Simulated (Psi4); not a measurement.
# GeS (germanium sulfide) at MP3/aug-cc-pVTZ

What is the vertical electron affinity of GeS (germanium sulfide) at MP3/aug-cc-pVTZ? 

The calculation is run with Psi4 1.11.

2 further runs of the same task are left out: 2 set aside as unsound or not needed.

## 1. Starting point

GeS: 2 atoms, total charge 0, spin state singlet. As SMILES, `[S+]#[Ge-]`. Geometry: the measured bond length.

Bond lengths: S1–Ge2 2.012 Å.

## 2. The energy at MP3/aug-cc-pVTZ

ges_ase.py

```python
import numpy as np
from ase.calculators.psi4 import Psi4
from ase import Atoms

mol = Atoms(['S', 'Ge'], positions=[
    [0.000000, 0.000000, 0.000000],
    [0.000000, 0.000000, 2.012086],
])
calc = Psi4(atoms=mol, method='mp3', basis='aug-cc-pVTZ', memory='1600MB', num_threads=1, charge=0, multiplicity=1, label='psi4-calc')
calc.psi4.set_options({'puream': True, 'e_convergence': 1e-09, 'd_convergence': 1e-08, 'scf_type': 'pk', 'num_frozen_docc': 14, 'mp_type': 'conv'})
mol.calc = calc

print(f'energy: {mol.get_potential_energy():.6f} eV')
```

On the command line:

```sh
$ python ges_ase.py
```

psi4-calc.dat:

```text
=> Loading Basis Set <=

    Name: AUG-CC-PVTZ
    Role: ORBITAL
    Keyword: BASIS

         ---------------------------------------------------------
                                   SCF
                              RHF Reference
                        1 Threads,   1525 MiB Core
         ---------------------------------------------------------

  ==> Geometry <==

    Molecular point group: c1
    Full point group: C_inf_v

    Geometry (in Angstrom), charge = 0, multiplicity = 1:

       Center              X                  Y                   Z               Mass
    ------------   -----------------  -----------------  -----------------  -----------------
         S            0.000000000000     0.000000000000    -1.404582146376    31.972071174400
         GE           0.000000000000     0.000000000000     0.607503853624    73.921177761000

  Running in c1 symmetry.

  Rotational constants: A = ************  B =      0.18657  C =      0.18657 [cm^-1]
  Rotational constants: A = ************  B =   5593.10207  C =   5593.10207 [MHz]
  Nuclear repulsion =  134.655641887593276

  Charge       = 0
  Multiplicity = 1
  Electrons    = 48
  Nalpha       = 24
  Nbeta        = 24

  ==> Algorithm <==

  SCF Algorithm Type is PK.
  DIIS enabled.
  MOM disabled.
  Fractional occupation disabled.
  Guess Type is SAD.
  Energy threshold   = 1.00e-09
  Density threshold  = 1.00e-08
  Integral threshold = 1.00e-12

  ==> Primary Basis <==

  Basis Set: AUG-CC-PVTZ
    Blend: AUG-CC-PVTZ
    Number of shells: 35
    Number of basis functions: 109
    Number of Cartesian functions: 128
    Spherical Harmonics?: true
    Max angular momentum: 3

  ==> Integral Setup <==

  Using in-core PK algorithm.
   Calculation information:
      Number of atoms:                   2
      Number of AO shells:              35
      Number of primitives:            187
      Number of atomic orbitals:       128
      Number of basis functions:       109

      Integral cutoff                 1.00e-12
      Number of threads:                 1

  Performing in-core PK
  Using 35946020 doubles for integral storage.
  We computed 198756 shell quartets total.
  Whereas there are 198765 unique shell quartets.

  ==> DiskJK: Disk-Based J/K Matrices <==

    J tasked:                  Yes
    K tasked:                  Yes
    wK tasked:                  No
    Memory [MiB]:             1144
    Schwarz Cutoff:          1E-12

  Minimum eigenvalue in the overlap matrix is 3.6137715829E-04.
  Reciprocal condition number of the overlap matrix is 7.2837400049E-05.
    Using symmetric orthogonalization.

  ==> Pre-Iterations <==

  SCF Guess: Superposition of Atomic Densities via on-the-fly atomic UHF (no occupation information).

   -------------------------
    Irrep   Nso     Nmo
   -------------------------
     A        109     109
   -------------------------
    Total     109     109
   -------------------------

  ==> Iterations <==

                        Total Energy        Delta E     RMS |[F,P]|

   @RHF iter SAD: -2468.47969454511440   -2.46848e+03   0.00000e+00
   @RHF iter   1: -2471.83242117817281   -3.35273e+00   1.86088e-02 DIIS/ADIIS
   @RHF iter   2: -2472.36837462151152   -5.35953e-01   1.46895e-02 DIIS/ADIIS
   @RHF iter   3: -2472.98531870521629   -6.16944e-01   7.03879e-04 DIIS/ADIIS
   @RHF iter   4: -2472.98891192497922   -3.59322e-03   2.11563e-04 DIIS/ADIIS
   @RHF iter   5: -2472.98933929863460   -4.27374e-04   7.73448e-05 DIIS
   @RHF iter   6: -2472.98946582238796   -1.26524e-04   3.90853e-05 DIIS
   @RHF iter   7: -2472.98949532575989   -2.95034e-05   9.12989e-06 DIIS
   @RHF iter   8: -2472.98949776327072   -2.43751e-06   2.04862e-06 DIIS
   @RHF iter   9: -2472.98949785915238   -9.58817e-08   5.56503e-07 DIIS
   @RHF iter  10: -2472.98949786436515   -5.21277e-09   9.33846e-08 DIIS
   @RHF iter  11: -2472.98949786456524   -2.00089e-10   2.11693e-08 DIIS
   @RHF iter  12: -2472.98949786457524   -1.00044e-11   2.34170e-09 DIIS
  Energy and wave function converged.

  ==> Post-Iterations <==

    Orbital Energies [Eh]
    ---------------------

    Doubly Occupied:

       1A   -405.276586     2A    -91.939485     3A    -52.182414
       4A    -46.269009     5A    -46.269009     6A    -46.266965
       7A     -8.941852     8A     -7.225541     9A     -6.622012
      10A     -6.621186    11A     -6.621186    12A     -5.198892
      13A     -5.198892    14A     -5.192948    15A     -1.675846
      16A     -1.675846    17A     -1.668105    18A     -1.668045
      19A     -1.668045    20A     -0.928262    21A     -0.584095
      22A     -0.382735    23A     -0.377490    24A     -0.377490

    Virtual:

      25A      0.009238    26A      0.009238    27A      0.042987
      28A      0.048103    29A      0.064092    30A      0.064092
      31A      0.101092    32A      0.124361    33A      0.124361
      34A      0.140847    35A      0.140847    36A      0.146105
      37A      0.193760    38A      0.193760    39A      0.217531
      40A      0.252170    41A      0.305801    42A      0.314388
      43A      0.314388    44A      0.321018    45A      0.321018
      46A      0.383473    47A      0.399693    48A      0.399693
      49A      0.460515    50A      0.460515    51A      0.497760
      52A      0.497760    53A      0.530482    54A      0.530482
      55A      0.537408    56A      0.578211    57A      0.578211
      58A      0.596118    59A      0.640740    60A      0.640740
      61A      0.662916    62A      0.662916    63A      0.664662
      64A      0.792039    65A      0.792039    66A      0.799624
      67A      0.907751    68A      0.907751    69A      0.934385
      70A      0.934385    71A      0.999497    72A      1.063566
      73A      1.063566    74A      1.112332    75A      1.194381
      76A      1.194381    77A      1.378401    78A      1.415216
      79A      1.415216    80A      1.443409    81A      1.443409
      82A      1.476944    83A      1.476944    84A      1.503878
      85A      1.503878    86A      1.561214    87A      1.636090
      88A      1.636090    89A      1.699198    90A      1.927511
      91A      1.927511    92A      2.080420    93A      2.080420
      94A      2.121942    95A      2.258968    96A      2.258968
      97A      2.396697    98A      2.396697    99A      2.408470
     100A      2.475674   101A      2.475674   102A      2.482328
     103A      2.482328   104A      2.511585   105A      2.661077
     106A      2.661077   107A      2.895207   108A      4.336212
     109A      5.188742

    Final Occupation by Irrep:
              A
    DOCC [    24 ]
    NA   [    24 ]
    NB   [    24 ]

  @RHF Final Energy: -2472.98949786457524

   => Energetics <=

    Nuclear Repulsion Energy =            134.6556418875932764
    One-Electron Energy =               -3713.6264016443815308
    Two-Electron Energy =                1105.9812618922128422
    Total Energy =                      -2472.9894978645752417

Computation Completed

Properties will be evaluated at   0.000000,   0.000000,   0.000000 [a0]

Properties computed using the SCF density matrix

 Multipole Moments:

 ------------------------------------------------------------------------------------
     Multipole            Electronic (a.u.)      Nuclear  (a.u.)        Total (a.u.)
 ------------------------------------------------------------------------------------

 L = 1.  Multiply by 2.5417464519 to convert [e a0] to [Debye]
 Dipole X            :          0.0000000            0.0000000            0.0000000
 Dipole Y            :         -0.0000000            0.0000000           -0.0000000
 Dipole Z            :          6.8284233           -5.7319003            1.0965230
 Magnitude           :                                                    1.0965230

 ------------------------------------------------------------------------------------

	total time  =         41 seconds =       0.68 minutes
 MINTS: Wrapper to libmints.

   Calculation information:
      Number of threads:                 1
      Number of atoms:                   2
      Number of AO shells:              35
      Number of SO shells:              35
      Number of primitives:            187
      Number of atomic orbitals:       128
      Number of basis functions:       109

      Number of irreps:                  1
      Integral cutoff                 1.00e-12
      Number of functions per irrep: [ 109 ]

 OEINTS: Overlap, kinetic, potential, dipole, and quadrupole integrals
         stored in file 35.

      Computing two-electron integrals...done
      Computed 3568746 non-zero two-electron integrals.
        Stored in file 33.

  Module OCC Options:
  ----------------------------------------------------------------------------
  ACTIVE                        => (empty)
  BASIS_RELATIVISTIC            => (empty)
  BENCH                         => (empty)
  CACHELEVEL                    => (empty)
  CCL_ENERGY                    => (empty)
  CC_MAXITER                    => (empty)
  CC_TYPE                       => (empty)
  CEPA_OS_SCALE                 => (empty)
  CEPA_SOS_SCALE                => (empty)
  CEPA_SS_SCALE                 => (empty)
  CEPA_TYPE                     => (empty)
  CI_TYPE                       => (empty)
  CUBEPROP_BASIS_FUNCTIONS      => (empty)
  CUBEPROP_FILEPATH             => (empty)
  CUBEPROP_ISOCONTOUR_THRESHOLD => (empty)
  CUBEPROP_ORBITALS             => (empty)
  CUBEPROP_TASKS                => (empty)
  CUBIC_BASIS_TOLERANCE         => (empty)
  CUBIC_BLOCK_MAX_POINTS        => (empty)
  CUBIC_GRID_OVERAGE            => (empty)
  CUBIC_GRID_SPACING            => (empty)
  CUTOFF                        => (empty)
  DDX                           => (empty)
  DEBUG                         => (empty)
  DERTYPE                       => (empty)
  DF_BASIS_CC                   => (empty)
  DIE_IF_NOT_CONVERGED          => (empty)
  DIIS_MAX_VECS                 => (empty)
  DIIS_MIN_VECS                 => (empty)
  DKH_ORDER                     => (empty)
  DOCC                          => (empty)
  DO_DIIS                       => (empty)
  DO_LEVEL_SHIFT                => (empty)
  DO_SCS                        => (empty)
  DO_SOS                        => (empty)
  E3_SCALE                      => (empty)
  EA_POLES                      => (empty)
  EKT_EA                        => (empty)
  EKT_IP                        => (empty)
  EP_EA_POLES                   => (empty)
  EP_IP_POLES                   => (empty)
  EP_MAXITER                    => (empty)
  EXTERNAL_POTENTIAL_SYMMETRY   => (empty)
  E_CONVERGENCE                 => 1e-09           !
  FREEZE_CORE                   => (empty)
  FREEZE_CORE_POLICY            => (empty)
  FROZEN_DOCC                   => (empty)
  FROZEN_UOCC                   => (empty)
  INTEGRAL_PACKAGE              => (empty)
  IP_POLES                      => (empty)
  LEVEL_SHIFT                   => (empty)
  LITERAL_CFOUR                 => (empty)
  LS_THC_BASIS_TOLERANCE        => (empty)
  LS_THC_DF                     => (empty)
  LS_THC_PRUNING_SCHEME         => (empty)
  LS_THC_RADIAL_POINTS          => (empty)
  LS_THC_SPHERICAL_POINTS       => (empty)
  LS_THC_S_EPSILON              => (empty)
  LS_THC_WEIGHTS_TOLERANCE      => (empty)
  MAT_NUM_COLUMN_PRINT          => (empty)
  MAX_MOGRAD_CONVERGENCE        => (empty)
  MAX_RADIAL_MOMENT             => (empty)
  MBIS_D_CONVERGENCE            => (empty)
  MBIS_MAXITER                  => (empty)
  MBIS_PRUNING_SCHEME           => (empty)
  MBIS_RADIAL_POINTS            => (empty)
  MBIS_SPHERICAL_POINTS         => (empty)
  MOGRAD_DAMPING                => (empty)
  MOLDEN_WITH_VIRTUAL           => (empty)
  MO_MAXITER                    => (empty)
  MO_READ                       => (empty)
  MO_STEP_MAX                   => (empty)
  MO_WRITE                      => (empty)
  MP2_OS_SCALE                  => (empty)
  MP2_SOS_SCALE                 => (empty)
  MP2_SOS_SCALE2                => (empty)
  MP2_SS_SCALE                  => (empty)
  MP2_TYPE                      => (empty)
  MP_TYPE                       => CONV            !
  NAT_ORBS                      => (empty)
  NUM_FROZEN_DOCC               => 14              !
  NUM_FROZEN_UOCC               => (empty)
  NUM_GPUS                      => (empty)
  OCC_ORBS_PRINT                => (empty)
  OEPROP                        => (empty)
  OPT_METHOD                    => (empty)
  ORBITAL_OPTIMIZER_PACKAGE     => (empty)
  ORB_OPT                       => FALSE           !
  ORB_RESP_SOLVER               => (empty)
  ORTH_TYPE                     => (empty)
  OS_SCALE                      => (empty)
  PARENT_SYMMETRY               => (empty)
  PCG_BETA_TYPE                 => (empty)
  PCG_CONVERGENCE               => (empty)
  PCG_MAXITER                   => (empty)
  PCM                           => (empty)
  PE                            => (empty)
  PRINT                         => (empty)
  PRINT_NOONS                   => (empty)
  PROPERTIES                    => (empty)
  PROPERTIES_ORIGIN             => (empty)
  PUREAM                        => TRUE            !
  QC_MODULE                     => (empty)
  RAS1                          => (empty)
  RAS2                          => (empty)
  RAS3                          => (empty)
  RAS4                          => (empty)
  RELATIVISTIC                  => (empty)
  RELAXED                       => (empty)
  REMP_A                        => (empty)
  RESTRICTED_DOCC               => (empty)
  RESTRICTED_UOCC               => (empty)
  RMS_MOGRAD_CONVERGENCE        => (empty)
  R_CONVERGENCE                 => (empty)
  SCF_TYPE                      => PK              !
  SCREENING                     => (empty)
  SCS_TYPE                      => (empty)
  SOCC                          => (empty)
  SOS_TYPE                      => (empty)
  SPIN_SCALE_TYPE               => NONE            !
  SS_SCALE                      => (empty)
  SYMMETRIZE                    => (empty)
  TPDM_ABCD_TYPE                => (empty)
  WFN                           => (empty)
  WFN_TYPE                      => OMP3            !
  WRITER_FILE_LABEL             => (empty)
  ZORA_BASIS_TOLERANCE          => (empty)
  ZORA_NR_DEBUG                 => (empty)
  ZORA_PRUNING_SCHEME           => (empty)
  ZORA_RADIAL_POINTS            => (empty)
  ZORA_SPHERICAL_POINTS         => (empty)

 ==============================================================================
 ==============================================================================
 ==============================================================================

                             MP3

 ==============================================================================
 ==============================================================================
 ==============================================================================

	MO spaces per irreps...

	IRREP   FC    OCC   VIR  FV
	==============================
	   A    14    10    85    0
	==============================

	Computing MP2 energy using SCF MOs (Canonical MP2)...
	==============================================================================
	Nuclear Repulsion Energy (a.u.)    :   134.65564188759328
	SCF Energy (a.u.)                  : -2472.98949786457524
	REF Energy (a.u.)                  : -2472.98949786457524
	Alpha-Alpha Contribution (a.u.)    :    -0.04618699616134
	Alpha-Beta Contribution (a.u.)     :    -0.24463541890963
	Beta-Beta Contribution (a.u.)      :    -0.04618699616134
	Scaled_SS Correlation Energy (a.u.):    -0.03079133077423
	Scaled_OS Correlation Energy (a.u.):    -0.29356250269155
	SCS-MP2 Total Energy (a.u.)        : -2473.31385169804116
	SOS-MP2 Total Energy (a.u.)        : -2473.30752390915768
	SCSN-MP2 Total Energy (a.u.)       : -2473.15207609106346
	SCS-MP2-VDW Total Energy (a.u.)    : -2473.34881819694056
	SOS-PI-MP2 Total Energy (a.u.)     : -2473.33198745104892
	MP2 Correlation Energy (a.u.)      :    -0.33700941123231
	MP2 Total Energy (a.u.)            : -2473.32650727580767
	==============================================================================

	Computing MP3 energy using SCF MOs (Canonical MP3)...
	==============================================================================
	Nuclear Repulsion Energy (a.u.)    :   134.65564188759328
	SCF Energy (a.u.)                  : -2472.98949786457524
	REF Energy (a.u.)                  : -2472.98949786457524
	Alpha-Alpha Contribution (a.u.)    :    -0.04316987964486
	Alpha-Beta Contribution (a.u.)     :    -0.26235765366438
	Beta-Beta Contribution (a.u.)      :    -0.04316987964486
	MP2.5 Correlation Energy (a.u.)    :    -0.34285341209329
	MP2.5 Total Energy (a.u.)          : -2473.33235127666831
	SCS-MP3 Total Energy (a.u.)        : -2473.31677369847148
	3rd Order Energy (a.u.)            :    -0.01168800172172
	MP3 Correlation Energy (a.u.)      :    -0.34869741295410
	MP3 Total Energy (a.u.)            : -2473.33819527752939
	==============================================================================

	total time  =          8 seconds =       0.13 minutes
```

On the terminal:

```text
energy: -67302.960401 eV
```

It took 83 s on 1 thread of Intel Xeon Platinum 8375C at 2.90GHz (Ice Lake), shared host; peak memory 1.3 GiB.

(Continued in part 2 of 2.)
